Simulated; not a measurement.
# KCuBr3: the cost of one run

Method: reference: DFT PBE, plane waves, PAW, scalar-relativistic, no spin polarisation.

### 1 The starting structure

Symmetry: P6_3/mmc, No. 194, hexagonal system. Conventional cell: a = 7.591 Å, b = 7.591 Å, c = 6.496 Å, α = 90.00°, β = 90.00°, γ = 120.00°. Cu (site symmetry -3m) is surrounded by 6 Br at 2.59 Å. Br (site symmetry mm2) has 2 Cu at 2.59 Å as nearest neighbours. K (site symmetry -6m2) is surrounded by 12 Br at 3.80 to 4.02 Å.

Structure file:

```cif
data_structure
_symmetry_space_group_name_H-M 'P6_3/mmc'
_symmetry_Int_Tables_number 194
_cell_length_a 7.5909
_cell_length_b 7.5909
_cell_length_c 6.4958
_cell_angle_alpha 90.000
_cell_angle_beta 90.000
_cell_angle_gamma 120.000
_cell_volume 324.15
loop_
_atom_site_label
_atom_site_type_symbol
_atom_site_symmetry_multiplicity
_atom_site_Wyckoff_symbol
_atom_site_fract_x
_atom_site_fract_y
_atom_site_fract_z
_atom_site_occupancy
Cu1 Cu 2 a 0.00000 0.00000 0.50000 1
Br1 Br 6 h 0.15300 0.30600 0.75000 1
K1 K 2 c 0.33333 0.66667 0.25000 1
```

### 2 The reference run

The input, input.yaml:

```yaml
crystal:
  lattice:
    - [3.795437, 6.573888, 0.0]
    - [-3.795437, 6.573888, 0.0]
    - [0.0, 0.0, 6.495787]
  atoms:
    - { symbol: Cu, position: [0.0, 0.0, 0.0] }
    - { symbol: Cu, position: [0.0, 0.0, 0.5] }
    - { symbol: Br, position: [0.153, 0.153, 0.25] }
    - { symbol: Br, position: [0.847, 0.306, 0.75] }
    - { symbol: Br, position: [0.694, 0.153, 0.25] }
    - { symbol: Br, position: [0.847, 0.847, 0.75] }
    - { symbol: Br, position: [0.153, 0.694, 0.25] }
    - { symbol: Br, position: [0.306, 0.847, 0.75] }
    - { symbol: K, position: [0.3333, 0.3334, 0.75] }
    - { symbol: K, position: [0.6666, 0.6667, 0.25] }
  symmetry: { tolerance: 0.0003 }
kpoints:
  mp_grid: { grid: [3, 3, 3], shift: [0, 0, 0] }
magnetization:
  spin_polarized: false
scf:
  occupations: { method: fermi_dirac }
hamiltonian:
  pseudopotentials: { kind: paw }
  xc: pbe
basis:
  ecutwfc: 420
output:
  forces: true
  stress: true
  eigenvalues: true
```

On the command line:

```bash
$ dft run input.yaml --threads 1 --pin off --max-ram 2560MiB --backend cpu --events-out ev --progress --plain --runs-dir out
```

What time and memory should one allow on 1 thread of Arm Neoverse V1, shared host?

About 11 s, with a peak of 0.53 GiB.
